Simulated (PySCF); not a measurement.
# C₄H₇NSi: core binding energies at several levels of theory

Aim: compute the core binding energies of C₄H₇NSi (`C#C[Si@@H](C)N=C`) at several levels, and see how far they spread and what each costs.

Computed with PySCF 2.14.0, with density-fitted response routines of our own, on a single molecule in the gas phase. Atoms count from 0, in the outputs and in this text.

## 1. The molecule as given

13 atoms, charge 0, multiplicity 1; geometry from: GFN2-xTB. The atoms were then displaced at random by about 0.01 Å, so the start is not that level's minimum.

Bonds of the start (Å): C0–C1 1.17, C1–Si2 1.85, Si2–C3 1.85, Si2–N4 1.74, N4–C5 1.24, C0–H6 1.08, Si2–H7 1.49, C3–H8 1.08, C3–H9 1.09, C3–H10 1.12, C5–H11 1.11, C5–H12 1.08.

## 2. Geometry optimisation at PBE0-D3(BJ)/def2-SVP

The job: settings as JSON, then the geometry in Å.

```
{"job": {"xc": "PBE0", "basis": "def2-SVP", "d3": "d3bj", "grid": 1, "shake": 0.01, "kind": "geom"}, "charge": 0, "multiplicity": 1}
C     -0.788660     2.855360     0.062480
C     -0.488030     1.733740     0.232410
Si    -0.029480    -0.030850     0.525060
C     -1.475210    -1.160440     0.277990
N      1.044720    -0.381810    -0.799760
C      2.225040    -0.749320    -0.895710
H     -1.084790     3.879440    -0.100770
H      0.541780    -0.140100     1.897160
H     -1.870410    -1.099470    -0.721440
H     -1.274330    -2.203710     0.503340
H     -2.329110    -0.869250     0.946950
H      2.905470    -0.958820    -0.045720
H      2.628830    -0.891670    -1.892300
```

Run with:

```console
> OMP_NUM_THREADS=1 python probes_run.py task.json out
```

One launch serves the whole session: the jobs run in the order shown.

What it wrote:

```text
step   0  E = -500.19281078  max force = 0.098332
step   1  E = -500.20050376  max force = 0.008659
step   2  E = -500.20092709  max force = 0.006124
step   3  E = -500.20109501  max force = 0.009126
step   4  E = -500.20133970  max force = 0.002749
step   5  E = -500.20138199  max force = 0.000768
step   6  E = -500.20139315  max force = 0.000601
step   7  E = -500.20139700  max force = 0.000461
step   8  E = -500.20140043  max force = 0.000310
optimisation converged
```

Run time: 84 s. Hardware: 1 thread of Arm Neoverse N1, shared host; peak memory 0.51 GiB.

Step by step:

```tsv
step	energy from step 0 (eV)	largest force component (eV/Å)
0	0.0000	5.0564
1	-0.2093	0.4453
2	-0.2209	0.3149
3	-0.2254	0.4693
4	-0.2321	0.1414
5	-0.2332	0.0395
6	-0.2335	0.0309
7	-0.2336	0.0237
8	-0.2337	0.0159
```

Distances of close pairs at the start and the end, largest changes first:

```tsv
bond	before (Å)	after (Å)	change (Å)
C0–C1	1.174	1.217	+0.043
C3–H8	1.076	1.100	+0.024
C3–H10	1.123	1.100	-0.023
C5–H12	1.085	1.107	+0.022
N4–C5	1.240	1.261	+0.022
Si2–N4	1.741	1.759	+0.018
C3–H9	1.086	1.101	+0.015
Si2–C3	1.851	1.864	+0.013
```

The next job starts from the end point, and lists it.

```tsv
at the end point	value
point group (found at 0.08 Å tolerance)	C1
rotational constants (GHz, main isotopes)	3.829, 2.091, 1.478
dipole moment (D)	0.82
```

## 3. Core holes by ΔSCF: SCAN, X2C

The job: settings as JSON, then the geometry in Å.

```
{"job": {"kind": "xps"}, "charge": 0, "multiplicity": 1}
C     -0.823430     2.893544     0.123596
C     -0.492222     1.726156     0.216359
Si    -0.014260    -0.040504     0.377639
C     -1.533045    -1.120127     0.321533
N      1.007173    -0.435409    -0.999081
C      2.212798    -0.795408    -0.908377
H     -1.114081     3.925650     0.038003
H      0.732236    -0.209229     1.669017
H     -2.029070    -1.016923    -0.655113
H     -1.264534    -2.177913     0.466281
H     -2.245068    -0.830224     1.108980
H      2.773932    -0.890436     0.047814
H      2.793777    -1.045431    -1.816527
```

Level: delta-SCF UKS SCAN, pcX-2 on the ionised atom, pcseg-1 elsewhere, spin-free X2C.

What it wrote:

```text
ground state, core basis on atom 0 (C), 154 functions
  cycle   1  E = -501.20426794  |g| = 6.47e-01
  cycle   2  E = -500.99945852  |g| = 1.07e+00
  cycle   3  E = -501.27990109  |g| = 3.51e-01
  cycle   4  E = -501.31091088  |g| = 6.87e-02
  cycle   5  E = -501.31113886  |g| = 6.33e-02
  cycle   6  E = -501.31218180  |g| = 8.40e-03
  cycle   7  E = -501.31219899  |g| = 3.31e-03
  cycle   8  E = -501.31220101  |g| = 1.18e-03
  cycle   9  E = -501.31220009  |g| = 2.51e-04
  E(ground) = -501.35470521 Eh
hole in C 1s of atom 0
  cycle   1  E = -490.05927609  |g| = 1.50e+00
  cycle   2  E = -486.42812315  |g| = 2.55e+00
  cycle   3  E = -490.10898747  |g| = 9.32e-01
  cycle   4  E = -490.42919306  |g| = 6.57e-01
  cycle   5  E = -490.59155712  |g| = 3.17e-01
  cycle   6  E = -490.63813776  |g| = 6.40e-02
  cycle   7  E = -490.64012205  |g| = 4.18e-02
  cycle   8  E = -490.64099607  |g| = 2.06e-02
  cycle   9  E = -490.64138236  |g| = 8.92e-03
  cycle  10  E = -490.64155425  |g| = 5.90e-03
  cycle  11  E = -490.64165541  |g| = 2.68e-03
  cycle  12  E = -490.64167070  |g| = 1.14e-03
  cycle  13  E = -490.64167247  |g| = 4.19e-04
  E(ion) = -490.68280685 Eh   <S^2> = 0.8557   hole on atom = 1.000   binding energy = 290.397 eV
ground state, core basis on atom 1 (C), 154 functions
  cycle   1  E = -501.31281092  |g| = 6.55e-02
  cycle   2  E = -501.31056565  |g| = 9.80e-02
  cycle   3  E = -501.31244821  |g| = 4.94e-02
  cycle   4  E = -501.31310363  |g| = 7.09e-03
  cycle   5  E = -501.31311774  |g| = 2.67e-03
  cycle   6  E = -501.31311852  |g| = 3.88e-04
  E(ground) = -501.35549922 Eh
hole in C 1s of atom 1
  cycle   1  E = -490.07563327  |g| = 1.51e+00
  cycle   2  E = -487.64265384  |g| = 2.27e+00
  cycle   3  E = -490.22388213  |g| = 8.29e-01
  cycle   4  E = -490.48759178  |g| = 5.89e-01
  cycle   5  E = -490.60679545  |g| = 2.98e-01
  cycle   6  E = -490.64844139  |g| = 6.75e-02
  cycle   7  E = -490.65135667  |g| = 2.04e-02
  cycle   8  E = -490.65191565  |g| = 1.25e-02
  cycle   9  E = -490.65223478  |g| = 8.75e-03
  cycle  10  E = -490.65240735  |g| = 6.76e-03
  cycle  11  E = -490.65246643  |g| = 4.98e-03
  cycle  12  E = -490.65248692  |g| = 2.10e-03
  cycle  13  E = -490.65248980  |g| = 6.02e-04
  cycle  14  E = -490.65249151  |g| = 2.12e-04
  E(ion) = -490.69332201 Eh   <S^2> = 0.8705   hole on atom = 1.000   binding energy = 290.133 eV
ground state, core basis on atom 2 (Si), 165 functions
  cycle   1  E = -501.40912531  |g| = 2.88e-01
  cycle   2  E = -501.40738147  |g| = 9.37e-02
  cycle   3  E = -501.39603073  |g| = 2.22e-01
  cycle   4  E = -501.40947007  |g| = 1.87e-02
  cycle   5  E = -501.40952603  |g| = 6.06e-03
  cycle   6  E = -501.40953724  |g| = 1.58e-03
  cycle   7  E = -501.40953542  |g| = 2.90e-04
  E(ground) = -501.40977063 Eh
hole in Si 1s of atom 2
  cycle   1  E = -432.46907703  |g| = 4.35e+00
  cycle   2  E = -432.05088027  |g| = 2.37e+00
  cycle   3  E = -432.16876428  |g| = 1.48e+00
  cycle   4  E = -433.21013663  |g| = 7.61e-01
  cycle   5  E = -433.48409108  |g| = 2.97e-01
  cycle   6  E = -433.52830634  |g| = 7.37e-02
  cycle   7  E = -433.53043300  |g| = 3.98e-02
  cycle   8  E = -433.53108170  |g| = 1.90e-02
  cycle   9  E = -433.53124444  |g| = 5.48e-03
  cycle  10  E = -433.53126147  |g| = 1.41e-03
  cycle  11  E = -433.53126346  |g| = 3.90e-04
  E(ion) = -433.53973860 Eh   <S^2> = 0.7522   hole on atom = 1.000   binding energy = 1846.838 eV
hole in Si 2p of atom 2
  cycle   1  E = -497.13181391  |g| = 1.25e+00
  cycle   2  E = -496.57194904  |g| = 1.42e+00
  cycle   3  E = -497.12011446  |g| = 7.71e-01
  cycle   4  E = -497.41930906  |g| = 2.89e-01
  cycle   5  E = -497.45805475  |g| = 9.69e-02
  cycle   6  E = -497.46286689  |g| = 2.42e-02
  cycle   7  E = -497.46318923  |g| = 8.49e-03
  cycle   8  E = -497.46321527  |g| = 5.42e-03
  cycle   9  E = -497.46322729  |g| = 1.93e-03
  cycle  10  E = -497.46322915  |g| = 5.19e-04
  cycle  11  E = -497.46322943  |g| = 1.11e-04
  E(ion) = -497.47496919 Eh   <S^2> = 0.7519   hole on atom = 1.003   binding energy = 107.071 eV
  2p3/2 = 106.888 eV   2p1/2 = 107.513 eV
ground state, core basis on atom 3 (C), 154 functions
  cycle   1  E = -501.30840789  |g| = 6.11e-02
  cycle   2  E = -501.30835713  |g| = 2.91e-02
  cycle   3  E = -501.30838281  |g| = 2.74e-02
  cycle   4  E = -501.30853390  |g| = 1.29e-02
  cycle   5  E = -501.30857800  |g| = 2.43e-03
  cycle   6  E = -501.30857953  |g| = 9.95e-04
  cycle   7  E = -501.30857985  |g| = 1.61e-04
  E(ground) = -501.35044890 Eh
hole in C 1s of atom 3
  cycle   1  E = -490.07546350  |g| = 1.50e+00
  cycle   2  E = -489.46993791  |g| = 1.75e+00
  cycle   3  E = -490.56366690  |g| = 4.09e-01
  cycle   4  E = -490.50664563  |g| = 4.84e-01
  cycle   5  E = -490.64227903  |g| = 7.84e-02
  cycle   6  E = -490.64508965  |g| = 2.72e-02
  cycle   7  E = -490.64546792  |g| = 6.88e-03
  cycle   8  E = -490.64547587  |g| = 6.61e-03
  cycle   9  E = -490.64549611  |g| = 1.80e-03
  cycle  10  E = -490.64549691  |g| = 8.44e-04
  cycle  11  E = -490.64549873  |g| = 3.44e-04
  E(ion) = -490.68625879 Eh   <S^2> = 0.7668   hole on atom = 1.000   binding energy = 290.187 eV
ground state, core basis on atom 4 (N), 154 functions
  cycle   1  E = -501.32414852  |g| = 7.45e-02
  cycle   2  E = -501.32402274  |g| = 3.19e-02
  cycle   3  E = -501.32365125  |g| = 5.10e-02
  cycle   4  E = -501.32424145  |g| = 7.69e-03
  cycle   5  E = -501.32425449  |g| = 2.32e-03
  cycle   6  E = -501.32425594  |g| = 1.10e-03
  cycle   7  E = -501.32425723  |g| = 1.01e-04
  E(ground) = -501.36446664 Eh
hole in N 1s of atom 4
  cycle   1  E = -485.74673418  |g| = 1.86e+00
  cycle   2  E = -483.33412306  |g| = 2.48e+00
  cycle   3  E = -484.52594194  |g| = 1.58e+00
  cycle   4  E = -486.44608716  |g| = 2.10e-01
  cycle   5  E = -486.43606738  |g| = 2.27e-01
  cycle   6  E = -486.45860443  |g| = 1.11e-01
  cycle   7  E = -486.46512546  |g| = 2.49e-02
  cycle   8  E = -486.46547301  |g| = 8.36e-03
  cycle   9  E = -486.46552198  |g| = 3.90e-03
  cycle  10  E = -486.46553771  |g| = 2.15e-03
  cycle  11  E = -486.46554295  |g| = 1.14e-03
  cycle  12  E = -486.46554386  |g| = 4.83e-04
  E(ion) = -486.50471766 Eh   <S^2> = 0.7861   hole on atom = 1.000   binding energy = 404.354 eV
ground state, core basis on atom 5 (C), 154 functions
  cycle   1  E = -501.31091663  |g| = 5.63e-02
  cycle   2  E = -501.31088926  |g| = 1.65e-02
  cycle   3  E = -501.31063525  |g| = 3.51e-02
  cycle   4  E = -501.31094627  |g| = 6.55e-03
  cycle   5  E = -501.31095572  |g| = 1.50e-03
  cycle   6  E = -501.31095830  |g| = 5.75e-04
  cycle   7  E = -501.31095684  |g| = 6.77e-05
  E(ground) = -501.35273329 Eh
hole in C 1s of atom 5
  cycle   1  E = -490.00554049  |g| = 1.50e+00
  cycle   2  E = -487.76542913  |g| = 2.26e+00
  cycle   3  E = -488.72245284  |g| = 1.57e+00
  cycle   4  E = -490.50276220  |g| = 4.10e-01
  cycle   5  E = -490.48727309  |g| = 4.38e-01
  cycle   6  E = -490.57021727  |g| = 1.32e-01
  cycle   7  E = -490.57829455  |g| = 5.59e-02
  cycle   8  E = -490.57996304  |g| = 1.54e-02
  cycle   9  E = -490.58017366  |g| = 1.06e-02
  cycle  10  E = -490.58030992  |g| = 6.02e-03
  cycle  11  E = -490.58038191  |g| = 4.44e-03
  cycle  12  E = -490.58045028  |g| = 2.23e-03
  cycle  13  E = -490.58045972  |g| = 1.21e-03
  cycle  14  E = -490.58046378  |g| = 5.29e-04
  cycle  15  E = -490.58046412  |g| = 3.72e-04
  E(ion) = -490.62049173 Eh   <S^2> = 0.8431   hole on atom = 1.000   binding energy = 292.039 eV
```

Run time: 92 s. Hardware: 1 thread of Arm Neoverse N1, shared host; peak memory 0.62 GiB.

Binding energies by hole, beside the orbital energy of the ground state; the difference holds orbital relaxation and, for a density functional, its self-interaction error:

```tsv
hole	stands for	environment	ΔSCF (eV; 2p as the shell's mean)	−ε (eV)	⟨S²⟩
C1s on C0	C0	terminal alkyne carbon	290.40 (doubtful)	273.8	0.856
C1s on C1	C1	alkyne carbon	290.13 (doubtful)	273.4	0.871
Si1s on Si2	Si2	silicon bonded to 2 C, N, H	1846.84	1793.8	0.752
Si2p on Si2	Si2	silicon bonded to 2 C, N, H	107.10	96.5	0.752
C1s on C3	C3	methyl carbon bonded to Si	290.19	273.3	0.767
N1s on N4	N4	imine nitrogen	404.35	385.7	0.786
C1s on C5	C5	C=N carbon	292.04	275.3	0.843
```

Doubtful: the ion did not converge, its hole moved, or its ⟨S²⟩ is well above 0.75.

With the spin-orbit splitting: Si2 2p3/2 106.89, 2p1/2 107.51 eV. The table gives each 2p level as the mean over the whole 2p shell (two parts 2p3/2, one part 2p1/2), which differs a little from the single hole in the log.

## 4. X-ray photoelectron lines: B3LYP, X2C

The job, as its differences from that of step 3:

```diff
@@ -1,2 +1,2 @@
-{"job": {"kind": "xps"}, "charge": 0, "multiplicity": 1}
+{"job": {"kind": "xps", "xc": "B3LYP"}, "charge": 0, "multiplicity": 1}
 C     -0.823430     2.893544     0.123596
```

Level: delta-SCF UKS B3LYP, pcX-2 on the ionised atom, pcseg-1 elsewhere, spin-free X2C.

What it wrote:

```text
ground state, core basis on atom 0 (C), 154 functions
  cycle   1  E = -501.38131190  |g| = 5.63e-01
  cycle   2  E = -501.26894254  |g| = 8.78e-01
  cycle   3  E = -501.45087099  |g| = 2.13e-01
  cycle   4  E = -501.46137545  |g| = 4.71e-02
  cycle   5  E = -501.46159300  |g| = 3.80e-02
  cycle   6  E = -501.46195164  |g| = 4.01e-03
  cycle   7  E = -501.46195420  |g| = 1.44e-03
  cycle   8  E = -501.46195475  |g| = 2.35e-04
  E(ground) = -501.46166584 Eh
hole in C 1s of atom 0
  cycle   1  E = -490.21208882  |g| = 1.51e+00
  cycle   2  E = -487.57982291  |g| = 2.37e+00
  cycle   3  E = -490.46402337  |g| = 7.52e-01
  cycle   4  E = -490.65658391  |g| = 5.19e-01
  cycle   5  E = -490.76471758  |g| = 1.99e-01
  cycle   6  E = -490.78182934  |g| = 3.65e-02
  cycle   7  E = -490.78256455  |g| = 1.25e-02
  cycle   8  E = -490.78267919  |g| = 6.69e-03
  cycle   9  E = -490.78271554  |g| = 3.83e-03
  cycle  10  E = -490.78273902  |g| = 2.34e-03
  cycle  11  E = -490.78275170  |g| = 6.96e-04
  cycle  12  E = -490.78275353  |g| = 1.63e-04
  E(ion) = -490.78252459 Eh   <S^2> = 0.7859   hole on atom = 1.000   binding energy = 290.594 eV
ground state, core basis on atom 1 (C), 154 functions
  cycle   1  E = -501.46238651  |g| = 4.56e-02
  cycle   2  E = -501.46183875  |g| = 5.10e-02
  cycle   3  E = -501.46222807  |g| = 3.28e-02
  cycle   4  E = -501.46250196  |g| = 3.94e-03
  cycle   5  E = -501.46250597  |g| = 9.55e-04
  cycle   6  E = -501.46250492  |g| = 1.18e-04
  E(ground) = -501.46223622 Eh
hole in C 1s of atom 1
  cycle   1  E = -490.23007757  |g| = 1.51e+00
  cycle   2  E = -488.14233914  |g| = 2.19e+00
  cycle   3  E = -490.51274463  |g| = 7.08e-01
  cycle   4  E = -490.68427156  |g| = 4.94e-01
  cycle   5  E = -490.77750918  |g| = 1.85e-01
  cycle   6  E = -490.79324514  |g| = 4.57e-02
  cycle   7  E = -490.79439521  |g| = 1.09e-02
  cycle   8  E = -490.79448396  |g| = 6.45e-03
  cycle   9  E = -490.79452925  |g| = 3.86e-03
  cycle  10  E = -490.79456209  |g| = 2.12e-03
  cycle  11  E = -490.79457444  |g| = 8.73e-04
  cycle  12  E = -490.79457532  |g| = 2.95e-04
  E(ion) = -490.79437573 Eh   <S^2> = 0.7870   hole on atom = 1.000   binding energy = 290.287 eV
ground state, core basis on atom 2 (Si), 165 functions
  cycle   1  E = -501.53103563  |g| = 1.66e-01
  cycle   2  E = -501.53108113  |g| = 4.55e-02
  cycle   3  E = -501.53100762  |g| = 4.03e-02
  cycle   4  E = -501.53129533  |g| = 1.84e-02
  cycle   5  E = -501.53136655  |g| = 2.13e-03
  cycle   6  E = -501.53136706  |g| = 9.00e-04
  cycle   7  E = -501.53136782  |g| = 1.44e-04
  E(ground) = -501.53130604 Eh
hole in Si 1s of atom 2
  cycle   1  E = -432.62923537  |g| = 4.39e+00
  cycle   2  E = -432.59584992  |g| = 2.19e+00
  cycle   3  E = -432.91395984  |g| = 1.18e+00
  cycle   4  E = -433.49249051  |g| = 6.36e-01
  cycle   5  E = -433.68829437  |g| = 2.01e-01
  cycle   6  E = -433.70810993  |g| = 3.81e-02
  cycle   7  E = -433.70877798  |g| = 1.41e-02
  cycle   8  E = -433.70886599  |g| = 6.38e-03
  cycle   9  E = -433.70888428  |g| = 1.38e-03
  cycle  10  E = -433.70888476  |g| = 4.11e-04
  E(ion) = -433.70886442 Eh   <S^2> = 0.7517   hole on atom = 1.000   binding energy = 1845.543 eV
hole in Si 2p of atom 2
  cycle   1  E = -497.26127117  |g| = 1.24e+00
  cycle   2  E = -496.97944938  |g| = 1.24e+00
  cycle   3  E = -497.40651566  |g| = 5.90e-01
  cycle   4  E = -497.57407219  |g| = 2.05e-01
  cycle   5  E = -497.59313472  |g| = 6.28e-02
  cycle   6  E = -497.59511053  |g| = 1.31e-02
  cycle   7  E = -497.59520934  |g| = 2.17e-03
  cycle   8  E = -497.59521109  |g| = 9.63e-04
  cycle   9  E = -497.59521183  |g| = 4.88e-04
  E(ion) = -497.59517718 Eh   <S^2> = 0.7521   hole on atom = 1.002   binding energy = 107.108 eV
  2p3/2 = 106.930 eV   2p1/2 = 107.551 eV
ground state, core basis on atom 3 (C), 154 functions
  cycle   1  E = -501.45836758  |g| = 4.33e-02
  cycle   2  E = -501.45835042  |g| = 1.85e-02
  cycle   3  E = -501.45834904  |g| = 1.89e-02
  cycle   4  E = -501.45843132  |g| = 6.10e-03
  cycle   5  E = -501.45843972  |g| = 1.07e-03
  cycle   6  E = -501.45843876  |g| = 4.06e-04
  E(ground) = -501.45835024 Eh
hole in C 1s of atom 3
  cycle   1  E = -490.22870570  |g| = 1.51e+00
  cycle   2  E = -489.78249460  |g| = 1.67e+00
  cycle   3  E = -490.75061102  |g| = 2.96e-01
  cycle   4  E = -490.74493818  |g| = 2.91e-01
  cycle   5  E = -490.78997046  |g| = 4.23e-02
  cycle   6  E = -490.79081596  |g| = 1.26e-02
  cycle   7  E = -490.79090625  |g| = 2.03e-03
  cycle   8  E = -490.79090893  |g| = 1.02e-03
  cycle   9  E = -490.79091088  |g| = 5.25e-04
  cycle  10  E = -490.79091102  |g| = 2.36e-04
  E(ion) = -490.79068249 Eh   <S^2> = 0.7596   hole on atom = 1.000   binding energy = 290.282 eV
ground state, core basis on atom 4 (N), 154 functions
  cycle   1  E = -501.47239531  |g| = 5.53e-02
  cycle   2  E = -501.47211120  |g| = 4.32e-02
  cycle   3  E = -501.47219757  |g| = 3.82e-02
  cycle   4  E = -501.47250715  |g| = 6.30e-03
  cycle   5  E = -501.47251584  |g| = 2.20e-03
  cycle   6  E = -501.47251621  |g| = 4.03e-04
  E(ground) = -501.47226427 Eh
hole in N 1s of atom 4
  cycle   1  E = -485.90400788  |g| = 1.87e+00
  cycle   2  E = -483.67816086  |g| = 2.44e+00
  cycle   3  E = -486.21911916  |g| = 7.81e-01
  cycle   4  E = -486.57440573  |g| = 3.09e-01
  cycle   5  E = -486.58385203  |g| = 2.44e-01
  cycle   6  E = -486.60885806  |g| = 1.08e-01
  cycle   7  E = -486.61440520  |g| = 1.26e-02
  cycle   8  E = -486.61449180  |g| = 4.48e-03
  cycle   9  E = -486.61451075  |g| = 1.65e-03
  cycle  10  E = -486.61451591  |g| = 9.02e-04
  cycle  11  E = -486.61451755  |g| = 4.91e-04
  E(ion) = -486.61418990 Eh   <S^2> = 0.7683   hole on atom = 1.000   binding energy = 404.309 eV
ground state, core basis on atom 5 (C), 154 functions
  cycle   1  E = -501.46073355  |g| = 5.57e-02
  cycle   2  E = -501.45968685  |g| = 7.90e-02
  cycle   3  E = -501.46095126  |g| = 2.06e-02
  cycle   4  E = -501.46103888  |g| = 4.97e-03
  cycle   5  E = -501.46104768  |g| = 1.55e-03
  cycle   6  E = -501.46104737  |g| = 2.56e-04
  E(ground) = -501.46083103 Eh
hole in C 1s of atom 5
  cycle   1  E = -490.15915481  |g| = 1.50e+00
  cycle   2  E = -488.17878988  |g| = 2.16e+00
  cycle   3  E = -490.34585867  |g| = 7.85e-01
  cycle   4  E = -490.63222500  |g| = 4.47e-01
  cycle   5  E = -490.69764134  |g| = 2.27e-01
  cycle   6  E = -490.71730437  |g| = 9.45e-02
  cycle   7  E = -490.72152788  |g| = 2.90e-02
  cycle   8  E = -490.72193642  |g| = 9.41e-03
  cycle   9  E = -490.72201501  |g| = 3.72e-03
  cycle  10  E = -490.72203512  |g| = 2.27e-03
  cycle  11  E = -490.72204442  |g| = 1.23e-03
  cycle  12  E = -490.72204982  |g| = 5.75e-04
  cycle  13  E = -490.72205093  |g| = 1.74e-04
  E(ion) = -490.72182087 Eh   <S^2> = 0.7806   hole on atom = 1.000   binding energy = 292.223 eV
```

Run time: 1.9 min. Hardware: 1 thread of Arm Neoverse N1, shared host; peak memory 0.63 GiB.

Binding energies by hole, beside the orbital energy of the ground state; the difference holds orbital relaxation and, for a density functional, its self-interaction error:

```tsv
hole	stands for	environment	ΔSCF (eV; 2p as the shell's mean)	−ε (eV)	⟨S²⟩
C1s on C0	C0	terminal alkyne carbon	290.59	277.2	0.786
C1s on C1	C1	alkyne carbon	290.29	276.7	0.787
Si1s on Si2	Si2	silicon bonded to 2 C, N, H	1845.54	1803.3	0.752
Si2p on Si2	Si2	silicon bonded to 2 C, N, H	107.14	99.1	0.752
C1s on C3	C3	methyl carbon bonded to Si	290.28	276.7	0.760
N1s on N4	N4	imine nitrogen	404.31	389.5	0.768
C1s on C5	C5	C=N carbon	292.22	278.6	0.781
```

With the spin-orbit splitting: Si2 2p3/2 106.93, 2p1/2 107.55 eV. The table gives each 2p level as the mean over the whole 2p shell (two parts 2p3/2, one part 2p1/2), which differs a little from the single hole in the log.

(Continued in part 2 of 4.)
